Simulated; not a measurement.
# BClFH2N (built from SMILES NB(F)Cl): search for a transition state

Aim: find the saddle point of a 1,2-elimination that is to form Cl2–H4 and break B1–Cl2, N3–H4, prove it by its vibrations, and relax downhill on both sides to see what it joins.

Program: an electronic-structure code, Gaussian basis. Level of theory: PBE0-D4, def2-SVP first, then def2-TZVP. These are calculated values, not measurements.

114 further runs of the same task are left out: 114 set aside as unsound or not needed.

## Step 1: The starting structure

The guess: 6 atoms, charge 0, spin multiplicity 1.

Atoms are counted from 1 here; the program's logs count them from 0.

Bond lengths: B1–N3 1.304 Å, B1–F5 1.292 Å, Cl2–H4 1.452 Å, N3–H6 1.001 Å. Angles: N3–B1–F5 160.2°, B1–N3–H6 134.0°.

Coordinates:

```xyz
6
BClFH2N
B     0.64730   -0.24280   -0.03970
Cl   -0.00270    1.84320    0.49550
N    -0.59310   -0.61580   -0.18900
H    -0.95460    0.79430    0.17580
F     1.93790   -0.29970   -0.00390
H    -1.03480   -1.47920   -0.43870
```

Distances that are to change: Cl2–H4 1.45 Å, B1–Cl2 2.25 Å, N3–H4 1.50 Å.

## Step 2: Constrained relaxation of the guess

The input, hold/in.yaml:

```yaml
crystal:
  periodic: [false, false, false]
  atoms:
    - {symbol: B, position_ang: [0.647300, -0.242800, -0.039700]}
    - {symbol: Cl, position_ang: [-0.002700, 1.843200, 0.495500]}
    - {symbol: N, position_ang: [-0.593100, -0.615800, -0.189000]}
    - {symbol: H, position_ang: [-0.954600, 0.794300, 0.175800]}
    - {symbol: F, position_ang: [1.937900, -0.299700, -0.003900]}
    - {symbol: H, position_ang: [-1.034800, -1.479200, -0.438700]}
basis:
  gaussian: {orbitals: def2-SVP}
hamiltonian: {xc: pbe0, dispersion: d4}
relax: {f_tol: 0.04, max_steps: 150, escape_saddle: false, constraints: [{distance: [1, 3]}, {distance: [0, 1]}, {distance: [2, 3]}]}
```

Launch:

```bash
$ dft run in.yaml --threads 2 --pin off --events-out ev --progress --plain --max-ram 4352MiB
```

The runs that follow: A starting Hessian; Saddle search in the small basis; Saddle search in triple zeta; Checking the order of the point; Relaxing after a step of 0.30 Å one way along the mode; Relaxing after a step of 0.30 Å the other way along the mode.

Q: Predict the outcome of this session. Wanted: imaginary mode; barrier from the start side; barrier from the end side; energy of the step; pairs that change; zero-point energy at the saddle.

**Answer**, as computed:

```
                       quantity                                       value
                 imaginary mode                                   768i cm⁻¹
    barrier from the start side                                    3.202 eV
      barrier from the end side                                    0.358 eV
             energy of the step                                   +2.843 eV
              pairs that change  Cl2–H4 formed, B1–Cl2 broken, N3–H4 broken
zero-point energy at the saddle                                    0.724 eV
```

One imaginary mode, 768i cm⁻¹, makes this a first-order saddle. The two relaxations end on the structures that were planned. At PBE0-D4/def2-TZVP the electronic barrier is 3.202 eV, about 125 kT at 298 K, and the step runs 2.843 eV uphill. A step off the saddle overshot and began above it in energy, so the link to its end is likely but not proven. Lower complexes than these ends may exist.

Timing: 122 of the runs behind this (inputs of 2 to 6 atoms) took 0.1 to 45 s of wall time each (median 1.4 s), on 2 threads of Arm Neoverse V2. Of these: PBE0-D4/def2-SVP (5 runs, 6 atoms), 0.65 to 21 s each; PBE0-D4/def2-TZVP relaxation (2 runs, 2 to 4 atoms), 0.8 to 6 s each; PBE0-D4/def2-TZVP (2 runs, 6 atoms), 19 to 28 s each; PBE0-D4/def2-TZVP vibrational analysis (5 runs, 2 to 6 atoms), 1.4 to 45 s each. Each time covers all that its run computed. The hosts were shared, so the times are rough. The program was a development build.
